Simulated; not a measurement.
# C3H7BFN: molecular dynamics, part 2 of 2

The plan is to follow the molecule's vibrations and see whether its bonds hold. The start is relaxed first. Runs: 110 steps of 0.25 fs at constant energy (fourth-order Milne integrator), with velocities drawn for 200 K; 150 steps of 0.5 fs at constant energy, with velocities drawn for 300 K. SMILES of the start: BC(=C)NCF.

RKS B3LYP-D4/6-31G.

**6. Positions and forces**

Positions (Å) and forces (eV/Å):

```xyz
13
time_fs=3.5 T=99 dE=0.1431
B    -0.105   -2.079   -0.301    0.608   -0.981    0.701
C     0.195   -0.635    0.069   -0.882    1.261   -0.642
C     1.272   -0.329    0.836    0.762    0.259    0.377
N    -0.676    0.365   -0.447    0.349   -1.153    0.426
C    -0.510    1.761   -0.144   -0.269    0.213   -0.361
F    -1.591    2.426   -0.819    0.185    0.141   -0.032
H     0.649   -2.930    0.213   -0.859    0.531   -0.719
H    -1.054   -2.329   -0.994    0.202   -0.225    0.023
H     1.923   -1.127    1.192   -0.179    0.199   -0.046
H     1.580    0.693    1.097   -0.180   -0.388   -0.043
H    -1.463    0.049   -1.022    0.477    0.625    0.468
H    -0.615    2.037    0.933    0.235   -0.438   -0.456
H     0.455    2.143   -0.555   -0.448   -0.044    0.304
13
time_fs=7.0 T=77 dE=0.1749
B    -0.108   -2.075   -0.302   -0.189   -0.084    0.347
C     0.194   -0.638    0.074   -0.905    1.612   -0.729
C     1.281   -0.336    0.834    0.057   -0.042   -0.174
N    -0.675    0.369   -0.452    2.038   -0.572    1.799
C    -0.511    1.769   -0.129   -0.989   -0.465   -1.063
F    -1.593    2.417   -0.826    0.252    0.252   -0.037
H     0.591   -2.864    0.239   -0.091   -0.542   -0.287
H    -1.049   -2.296   -1.010    0.205   -0.334   -0.031
H     1.925   -1.122    1.180    0.141   -0.255    0.163
H     1.598    0.666    1.055    0.066    0.416    0.209
H    -1.430    0.066   -1.009   -0.944    0.089   -0.533
H    -0.636    2.053    0.916    0.124   -0.365    0.390
H     0.439    2.135   -0.515    0.234    0.290   -0.053
13
time_fs=10.2 T=111 dE=0.1261
B    -0.112   -2.072   -0.300   -0.747    0.736   -0.105
C     0.187   -0.628    0.073   -0.234    0.898   -0.343
C     1.291   -0.343    0.831   -0.064    0.157   -0.254
N    -0.662    0.367   -0.445    0.096   -0.234    0.406
C    -0.519    1.773   -0.123   -0.554   -0.553   -0.782
F    -1.594    2.410   -0.832    0.248    0.233    0.033
H     0.526   -2.856    0.234    0.631   -1.242    0.297
H    -1.024   -2.299   -1.030    0.026   -0.286   -0.156
H     1.935   -1.137    1.182   -0.075   -0.040    0.048
H     1.619    0.671    1.035    0.024    0.057    0.170
H    -1.463    0.102   -1.027    0.549    0.270    0.496
H    -0.642    2.029    0.930   -0.018   -0.240    0.328
H     0.439    2.154   -0.480    0.118    0.242   -0.137
13
time_fs=13.8 T=145 dE=0.0788
B    -0.122   -2.063   -0.297    0.204   -0.799    0.466
C     0.177   -0.609    0.069    0.862   -0.439    0.381
C     1.301   -0.348    0.825   -0.130    0.490   -0.213
N    -0.647    0.364   -0.434   -0.519    1.185   -0.131
C    -0.533    1.773   -0.123    0.593   -0.139    0.361
F    -1.593    2.405   -0.839    0.112    0.151    0.112
H     0.506   -2.958    0.246   -0.283    0.445   -0.388
H    -0.994   -2.333   -1.066   -0.016   -0.048   -0.096
H     1.937   -1.156    1.189   -0.306    0.205   -0.104
H     1.642    0.679    1.032   -0.096   -0.475    0.041
H    -1.456    0.161   -1.006    0.184   -0.344    0.107
H    -0.650    1.977    0.970   -0.055   -0.087   -0.574
H     0.445    2.197   -0.455   -0.548   -0.143    0.038
13
time_fs=17.2 T=100 dE=0.1419
B    -0.131   -2.062   -0.290    0.205   -1.183    0.082
C     0.175   -0.594    0.068    1.305   -1.361    0.730
C     1.309   -0.349    0.817   -0.749    0.125   -0.438
N    -0.635    0.370   -0.424   -0.421    1.519   -0.372
C    -0.542    1.771   -0.120    0.401   -0.159    0.421
F    -1.592    2.400   -0.845   -0.111    0.120    0.140
H     0.465   -3.021    0.223   -0.316    0.971   -0.290
H    -0.963   -2.371   -1.112    0.096    0.276    0.168
H     1.909   -1.159    1.188    0.044   -0.243    0.070
H     1.658    0.647    1.035    0.146    0.309    0.112
H    -1.436    0.182   -0.978   -0.552   -0.674   -0.487
H    -0.666    1.917    0.961   -0.182    0.338    0.019
H     0.402    2.229   -0.429    0.135   -0.036   -0.154
13
time_fs=20.5 T=93 dE=0.1525
B    -0.138   -2.071   -0.283   -0.372    0.391   -0.731
C     0.183   -0.591    0.073    0.504   -1.241    0.284
C     1.311   -0.349    0.806   -0.031   -0.043    0.174
N    -0.628    0.386   -0.418   -1.571   -0.252   -1.525
C    -0.547    1.768   -0.115   -0.051    0.185    0.123
F    -1.591    2.396   -0.850   -0.268    0.158    0.113
H     0.401   -2.995    0.177    0.575   -0.315    0.596
H    -0.928   -2.380   -1.140   -0.098    0.387    0.122
H     1.884   -1.180    1.191    0.034   -0.040    0.015
H     1.685    0.638    1.048    0.035    0.166   -0.022
H    -1.453    0.141   -0.986    0.837    0.061    0.483
H    -0.698    1.895    0.952   -0.144    0.539    0.503
H     0.371    2.255   -0.419    0.549    0.004   -0.136
13
time_fs=24.0 T=90 dE=0.1560
B    -0.148   -2.077   -0.282    0.065    0.791   -0.494
C     0.197   -0.599    0.081   -0.708   -0.324   -0.435
C     1.314   -0.349    0.796    0.952   -0.008    0.956
N    -0.630    0.401   -0.421    0.498   -1.422   -0.186
C    -0.552    1.767   -0.107    0.148    1.068    0.515
F    -1.592    2.393   -0.855   -0.290    0.246    0.033
H     0.389   -2.993    0.188    0.507   -0.429    0.599
H    -0.903   -2.349   -1.159   -0.377    0.204   -0.104
H     1.859   -1.204    1.196    0.016    0.305   -0.072
H     1.715    0.642    1.058   -0.245   -0.363   -0.233
H    -1.408    0.097   -0.961   -0.576    0.107   -0.423
H    -0.744    1.926    0.981    0.201    0.253   -0.422
H     0.387    2.276   -0.419   -0.191   -0.429    0.266
13
time_fs=27.5 T=94 dE=0.1512
B    -0.158   -2.076   -0.287    0.900   -0.445    0.285
C     0.204   -0.611    0.085   -0.930    0.489   -0.587
C     1.324   -0.349    0.795    0.221   -0.527    0.518
N    -0.630    0.405   -0.428    0.528   -1.877    0.113
C    -0.556    1.775   -0.094   -0.237    0.690    0.063
F    -1.595    2.391   -0.860   -0.160    0.341   -0.043
H     0.426   -3.027    0.258   -0.530    0.847   -0.402
H    -0.916   -2.295   -1.185   -0.164   -0.030    0.117
H     1.842   -1.202    1.196    0.385   -0.104    0.152
H     1.723    0.618    1.045    0.037    0.391   -0.046
H    -1.409    0.070   -0.971   -0.229    0.493   -0.082
H    -0.771    1.987    0.974    0.194   -0.094   -0.221
H     0.391    2.254   -0.393   -0.015   -0.172    0.133
```

On run 1: The temperature starts at 200 K and averages 99 K in the second half, where it ranges from 84 to 145 K. About half is expected from a start at a minimum: kinetic energy passes into potential energy until both shares match. The total energy strays from its start by at most 0.00 meV/atom, under 0.1 % of the mean kinetic energy, which is good for a step of 0.25 fs. No bond forms or breaks.

**7. Run 2**

150 steps of 0.5 fs at constant energy, with velocities drawn for 300 K, from the relaxed start.

Contents of input.yaml:

```yaml
crystal:
  periodic: [false, false, false]
  atoms:
    - { symbol: B, position_ang: [-0.097736, -2.092922, -0.293685] }
    - { symbol: C, position_ang: [0.186768, -0.61964, 0.058176] }
    - { symbol: C, position_ang: [1.268351, -0.319521, 0.841243] }
    - { symbol: "N", position_ang: [-0.672001, 0.35411, -0.437294] }
    - { symbol: C, position_ang: [-0.511959, 1.75458, -0.163576] }
    - { symbol: F, position_ang: [-1.587545, 2.435157, -0.812016] }
    - { symbol: H, position_ang: [0.623633, -2.949565, 0.113869] }
    - { symbol: H, position_ang: [-1.037042, -2.386808, -0.975248] }
    - { symbol: H, position_ang: [1.906215, -1.115706, 1.201287] }
    - { symbol: H, position_ang: [1.54535, 0.688997, 1.137144] }
    - { symbol: H, position_ang: [-1.464655, 0.091343, -1.000406] }
    - { symbol: H, position_ang: [-0.570057, 1.974836, 0.911845] }
    - { symbol: H, position_ang: [0.431077, 2.150238, -0.56634] }
basis:
  gaussian: { orbitals: "6-31G" }
hamiltonian:
  xc: b3lyp
  dispersion: d4
md:
  timestep: 0.5
  n_steps: 150
  ensemble: nve
  temperature: 300.0
  initial_velocities: maxwell_boltzmann
  seed: 96459
```

Run with:

```console
$ dft run input.yaml --threads 1 --pin off --max-ram 2048MiB --backend cpu --events-out ev --progress --plain --runs-dir out
```

Standard output, shortened:

```text
Warning: RAYON_NUM_THREADS=1 ignored (pool sized by the plan → 1); use --threads N
[...]
Functional definition: B3LYP
[...]
1023 factors; integrals over basis functions are off by at most 2.1e-4 eV
[...]
mean field -8104.99549545 eV, -297.8530906946 hartree, gradient 5.7e-5 eV, S^2 0.000000; 0 other end points of the search recorded, 0 dependent functions left out
[...]
reference -8104.99571676 eV, -297.8530988277 hartree; 23, 23 occupied and 45, 45 virtual orbitals, 1023 factors
md step     0: t =     0.00 fs  T =   300.0 K  F+E_penalty+E_count = -8105.38505098 eV  E_kin = 0.426558 eV  conserved = -8104.95849298 eV  (26 SCF iters)
[...]
md step    18: t =     9.00 fs  T =   169.5 K  F+E_penalty+E_count = -8105.19823480 eV  E_kin = 0.241006 eV  conserved = -8104.95722869 eV  (27 SCF iters, 3 dispersion substeps)
[...]
md step    36: t =    18.00 fs  T =   105.7 K  F+E_penalty+E_count = -8105.10740219 eV  E_kin = 0.150248 eV  conserved = -8104.95715430 eV  (27 SCF iters, 3 dispersion substeps)
[...]
md step    54: t =    27.00 fs  T =    99.5 K  F+E_penalty+E_count = -8105.09874886 eV  E_kin = 0.141479 eV  conserved = -8104.95727033 eV  (27 SCF iters, 3 dispersion substeps)
[...]
md step    72: t =    36.00 fs  T =   167.5 K  F+E_penalty+E_count = -8105.19569763 eV  E_kin = 0.238119 eV  conserved = -8104.95757857 eV  (27 SCF iters, 3 dispersion substeps)
md step    73: t =    36.50 fs  T =   170.9 K  F+E_penalty+E_count = -8105.20076278 eV  E_kin = 0.243025 eV  conserved = -8104.95773796 eV  (27 SCF iters, 3 dispersion substeps)
md step    74: t =    37.00 fs  T =   169.0 K  F+E_penalty+E_count = -8105.19799017 eV  E_kin = 0.240295 eV  conserved = -8104.95769474 eV  (27 SCF iters, 3 dispersion substeps)
```

**8. More of the same log: dynamics from the start**

Output, continued, shortened:

```text
md step    75: t =    37.50 fs  T =   162.2 K  F+E_penalty+E_count = -8105.18802780 eV  E_kin = 0.230560 eV  conserved = -8104.95746820 eV  (27 SCF iters, 3 dispersion substeps)
[...]
md step    94: t =    47.00 fs  T =   145.9 K  F+E_penalty+E_count = -8105.16430929 eV  E_kin = 0.207447 eV  conserved = -8104.95686215 eV  (27 SCF iters, 3 dispersion substeps)
[...]
md step   113: t =    56.50 fs  T =   136.8 K  F+E_penalty+E_count = -8105.15164753 eV  E_kin = 0.194562 eV  conserved = -8104.95708562 eV  (27 SCF iters, 3 dispersion substeps)
[...]
md step   132: t =    66.00 fs  T =   151.8 K  F+E_penalty+E_count = -8105.17290882 eV  E_kin = 0.215769 eV  conserved = -8104.95713954 eV  (27 SCF iters, 3 dispersion substeps)
[...]
Atom 3 at    -0.744983     0.355146    -0.360476 Å, force     1.130176    -0.751923     0.568449 eV/Å
Atom 4 at    -0.574594     1.730461    -0.061500 Å, force    -0.175976     1.067411     0.549551 eV/Å
Atom 5 at    -1.487956     2.446757    -0.891902 Å, force    -0.373553     0.206116    -0.223479 eV/Å
Atom 6 at     0.803043    -2.947160    -0.070002 Å, force    -0.252609     0.211710     0.015011 eV/Å
Atom 7 at    -1.070102    -2.479153    -0.821875 Å, force    -0.358849    -0.200820    -0.045364 eV/Å
Atom 8 at     2.054000    -0.973801     0.995668 Å, force    -0.015183     0.242056     0.152308 eV/Å
Atom 9 at     1.281381     0.736788     1.158510 Å, force     0.676599     0.562337     0.454829 eV/Å
Atom 10 at    -1.658209     0.069650    -0.603865 Å, force    -1.032571    -0.216302    -0.366083 eV/Å
Atom 11 at    -0.806033     2.071952     0.989251 Å, force     0.049681    -0.560811    -0.590735 eV/Å
Atom 12 at     0.421620     2.113644    -0.306998 Å, force     0.218410    -0.446024    -0.007150 eV/Å
Dipole moment:     0.103865    -0.045238     0.299562 e Å
```

Run time: 15 min. Hardware: 1 thread of Intel Xeon Platinum 8259CL at 2.50GHz (Skylake/Cascade Lake), shared host; peak memory 0.18 GiB.

**9. The trajectory**

One step in 6; energies are changes from step 0:

| time (fs) | T (K) | potential energy change (meV/atom) | total energy change (meV/atom) |
| --- | --- | --- | --- |
| 0.0 | 300 | 0.0 | 0.00 |
| 3.0 | 190 | 12.1 | 0.15 |
| 6.0 | 164 | 15.0 | 0.10 |
| 9.0 | 170 | 14.4 | 0.10 |
| 12.0 | 184 | 12.7 | 0.08 |
| 15.0 | 120 | 19.8 | 0.11 |
| 18.0 | 106 | 21.4 | 0.10 |
| 21.0 | 130 | 18.6 | 0.09 |
| 24.0 | 115 | 20.3 | 0.11 |
| 27.0 | 100 | 22.0 | 0.09 |
| 30.0 | 125 | 19.3 | 0.11 |
| 33.0 | 160 | 15.4 | 0.10 |
| 36.0 | 167 | 14.6 | 0.07 |
| 39.0 | 138 | 17.8 | 0.13 |
| 42.0 | 167 | 14.6 | 0.09 |
| 45.0 | 173 | 14.0 | 0.08 |
| 48.0 | 150 | 16.5 | 0.11 |
| 51.0 | 139 | 17.8 | 0.11 |
| 54.0 | 150 | 16.5 | 0.08 |
| 57.0 | 131 | 18.6 | 0.12 |
| 60.0 | 129 | 18.8 | 0.10 |
| 63.0 | 143 | 17.3 | 0.09 |
| 66.0 | 152 | 16.3 | 0.10 |
| 69.0 | 171 | 14.2 | 0.09 |
| 72.0 | 178 | 13.5 | 0.10 |
| 75.0 | 189 | 12.3 | 0.10 |

time (fs), T (K) and a bar:
```
      0.0        300 ##############################
      3.5        185 #############
      6.5        156 ########
     10.0        186 #############
     13.0        166 ##########
     16.5        101 
     19.5        118 ###
     23.0        125 ####
     26.0        109 #
     29.5        107 #
     32.5        168 ##########
     36.0        167 ##########
     39.0        138 ######
     42.5        173 ###########
     45.5        165 ##########
     49.0        159 #########
     52.0        128 ####
     55.5        152 ########
     58.5        127 ####
     62.0        137 #####
     65.0        147 #######
     68.5        170 ##########
     71.5        174 ###########
     75.0        189 #############
```

**10. Snapshots as a file**

Positions (Å) and forces (eV/Å):

```xyz
13
time_fs=9.5 T=179 dE=0.1734
B    -0.086   -2.116   -0.280   -1.044    0.274   -0.735
C     0.232   -0.657    0.050   -1.160    1.285   -0.371
C     1.284   -0.329    0.847    0.029    0.334    0.541
N    -0.694    0.322   -0.422    0.917    0.452    0.468
C    -0.543    1.764   -0.182   -0.171   -0.306    0.969
F    -1.588    2.497   -0.820   -0.115   -0.416   -0.350
H     0.712   -2.930   -0.117    0.697   -0.811    0.344
H    -1.151   -2.429   -0.793    0.483    0.205    0.294
H     1.892   -1.120    1.266    0.213    0.051   -0.137
H     1.468    0.688    1.226    0.009   -0.438   -0.218
H    -1.406    0.034   -1.065   -0.274    0.006   -0.188
H    -0.657    2.024    0.905    0.363   -0.443   -0.647
H     0.405    2.168   -0.565    0.053   -0.193    0.029
13
time_fs=19.0 T=114 dE=0.2657
B    -0.070   -2.150   -0.288   -0.234    0.904    0.184
C     0.222   -0.632    0.026    1.141   -0.766    0.865
C     1.293   -0.342    0.872   -0.886    0.940   -0.478
N    -0.694    0.312   -0.403   -0.500    0.848   -0.304
C    -0.570    1.745   -0.182    0.752   -0.054    1.281
F    -1.591    2.538   -0.837    0.513   -1.137    0.485
H     0.795   -2.969   -0.214   -0.086    0.049    0.063
H    -1.214   -2.443   -0.559    0.377   -0.093   -0.074
H     1.998   -1.094    1.205   -0.144   -0.099   -0.190
H     1.455    0.682    1.280   -0.087   -0.824   -0.264
H    -1.358    0.050   -1.093   -0.560   -0.314   -0.438
H    -0.585    1.920    0.936   -0.281    0.232   -1.063
H     0.400    2.079   -0.568   -0.003    0.312   -0.069
13
time_fs=28.0 T=89 dE=0.3015
B    -0.057   -2.128   -0.282    1.370   -0.373    0.483
C     0.245   -0.635    0.036   -2.269    0.396   -1.410
C     1.259   -0.346    0.862    1.240    1.002    0.734
N    -0.726    0.326   -0.413    1.226   -0.629    0.912
C    -0.554    1.726   -0.167   -0.692    1.352    0.244
F    -1.576    2.534   -0.838    0.214   -0.967    0.084
H     0.838   -2.980   -0.250   -0.557    0.762   -0.008
H    -1.151   -2.521   -0.431   -0.599   -0.015   -0.303
H     2.000   -1.110    1.020    0.178   -0.172    0.327
H     1.461    0.634    1.349   -0.285   -0.714   -0.423
H    -1.384    0.027   -1.096   -0.553   -0.001   -0.383
H    -0.678    2.014    0.904    0.362   -0.459   -0.492
H     0.377    2.127   -0.580    0.364   -0.181    0.233
13
time_fs=37.5 T=162 dE=0.1970
B    -0.030   -2.101   -0.254    0.022   -0.326   -0.341
C     0.178   -0.615   -0.007    1.762    0.103    1.115
C     1.264   -0.349    0.849   -1.429    0.793   -0.709
N    -0.735    0.317   -0.410    0.261    1.880    0.344
C    -0.552    1.763   -0.162    0.565   -1.414    0.871
F    -1.550    2.489   -0.835   -0.059    0.002   -0.328
H     0.901   -2.850   -0.258   -0.089    0.032    0.143
H    -1.127   -2.511   -0.456   -0.169   -0.164   -0.035
H     1.992   -1.121    1.010    0.202   -0.182    0.143
H     1.393    0.607    1.399   -0.024   -0.655   -0.411
H    -1.475    0.096   -1.030   -0.689   -0.433   -0.499
H    -0.639    1.955    0.911   -0.210    0.185    0.087
H     0.463    2.063   -0.459   -0.143    0.179   -0.381
13
time_fs=47.0 T=146 dE=0.2207
B    -0.013   -2.094   -0.249   -1.439    0.502   -0.574
C     0.179   -0.589   -0.009   -1.343   -0.624   -1.106
C     1.220   -0.349    0.798    0.871    1.448    1.497
N    -0.752    0.371   -0.410    1.795   -1.077    0.995
C    -0.527    1.737   -0.113   -0.242    0.435   -1.185
F    -1.526    2.441   -0.845   -0.297    0.479   -0.122
H     0.931   -2.750   -0.167    0.664   -0.818    0.103
H    -1.115   -2.556   -0.504    0.539    0.129    0.155
H     1.935   -1.097    1.051    0.358   -0.538   -0.092
H     1.349    0.575    1.370    0.018   -0.002   -0.276
H    -1.563    0.086   -0.889   -0.975   -0.062   -0.526
H    -0.662    1.984    0.925    0.067    0.227    0.756
H     0.452    2.072   -0.499   -0.016   -0.099    0.376
13
time_fs=56.0 T=145 dE=0.2220
B    -0.017   -2.088   -0.272   -0.470   -1.021    0.012
C     0.149   -0.599   -0.041    1.252    0.195    1.187
C     1.216   -0.309    0.806   -1.074   -0.391   -1.173
N    -0.741    0.373   -0.397    0.499    0.151    0.390
C    -0.520    1.736   -0.078    0.368    0.642   -1.262
F    -1.514    2.415   -0.859    0.017    0.534    0.082
H     0.907   -2.817   -0.054    0.024    0.132   -0.111
H    -1.058   -2.642   -0.528    0.071    0.341   -0.107
H     1.892   -1.117    0.981    0.638   -0.027    0.310
H     1.363    0.653    1.266    0.193    0.174    0.294
H    -1.653    0.186   -0.728   -0.839   -0.515   -0.445
H    -0.644    2.045    0.944   -0.411   -0.025    0.886
H     0.490    2.067   -0.391   -0.267   -0.190   -0.063
13
time_fs=65.5 T=148 dE=0.2169
B    -0.042   -2.130   -0.294    1.189    0.187    0.531
C     0.169   -0.613   -0.020   -0.477   -0.279    0.149
C     1.206   -0.283    0.786    1.250   -0.358    0.145
N    -0.746    0.366   -0.381    1.245    0.290    0.358
C    -0.525    1.770   -0.065   -0.617   -1.552   -0.280
F    -1.501    2.413   -0.872    0.029    0.912   -0.159
H     0.907   -2.864   -0.007   -0.769    0.417   -0.331
H    -1.067   -2.572   -0.659   -0.438   -0.201   -0.220
H     2.010   -0.962    1.004    0.011   -0.572   -0.083
H     1.411    0.672    1.216   -0.312    0.815    0.214
H    -1.672    0.117   -0.616   -0.961   -0.207   -0.388
H    -0.765    1.986    0.982    0.169    0.343    0.059
H     0.509    2.040   -0.326   -0.319    0.204    0.004
13
time_fs=75.0 T=189 dE=0.1598
B    -0.062   -2.143   -0.306    0.598    0.569   -0.071
C     0.179   -0.642    0.024    0.411    0.422    0.287
C     1.269   -0.259    0.778   -0.876   -1.105   -0.723
N    -0.745    0.355   -0.360    1.130   -0.752    0.568
C    -0.575    1.730   -0.061   -0.176    1.067    0.550
F    -1.488    2.447   -0.892   -0.374    0.206   -0.224
H     0.803   -2.947   -0.070   -0.253    0.212    0.015
H    -1.070   -2.479   -0.822   -0.359   -0.201   -0.045
H     2.054   -0.974    0.996   -0.015    0.242    0.152
H     1.281    0.737    1.159    0.677    0.562    0.455
H    -1.658    0.070   -0.604   -1.033   -0.216   -0.366
H    -0.806    2.072    0.989    0.050   -0.561   -0.591
H     0.422    2.114   -0.307    0.218   -0.446   -0.007
```

On run 2: The temperature starts at 300 K and averages 154 K in the second half, where it ranges from 126 to 189 K; a mean near half the start is what vibrations about a minimum give, since they share energy equally between motion and strain. The total energy strays from its start by at most 0.15 meV/atom, 0.9 % of the mean kinetic energy, so a step of 0.5 fs is short enough over this time. The bonding pattern survives the run.

**11. Summary of results**

This closing draws on all 2 parts.

| quantity | value |
| --- | --- |
| relaxation of the start | 5 moves, 0.603 eV lower |
| run 1: length | 110 steps of 0.25 fs |
| run 1: temperature, first and last step | 200 and 94 K |
| run 1: temperature, second half | mean 99 K, from 84 to 145 K |
| run 1: potential energy, second half | +11 meV/atom from this run's first step |
| run 1: largest change of the total energy | 0.00 meV/atom |
| run 1: bonds formed or broken | 0 |
| run 2: length | 150 steps of 0.5 fs |
| run 2: temperature, first and last step | 300 and 189 K |
| run 2: temperature, second half | mean 154 K, from 126 to 189 K |
| run 2: potential energy, second half | +16 meV/atom from this run's first step |
| run 2: largest change of the total energy | 0.15 meV/atom |
| run 2: bonds formed or broken | 0 |

Mean temperatures of the second halves: 99 K, 154 K. No bond formed or broke in any run. Averages from a run of 75 fs with 13 atoms are rough. The nuclei move classically, without zero-point motion, which matters most for hydrogen. The basis is very small, so the numbers are rough.
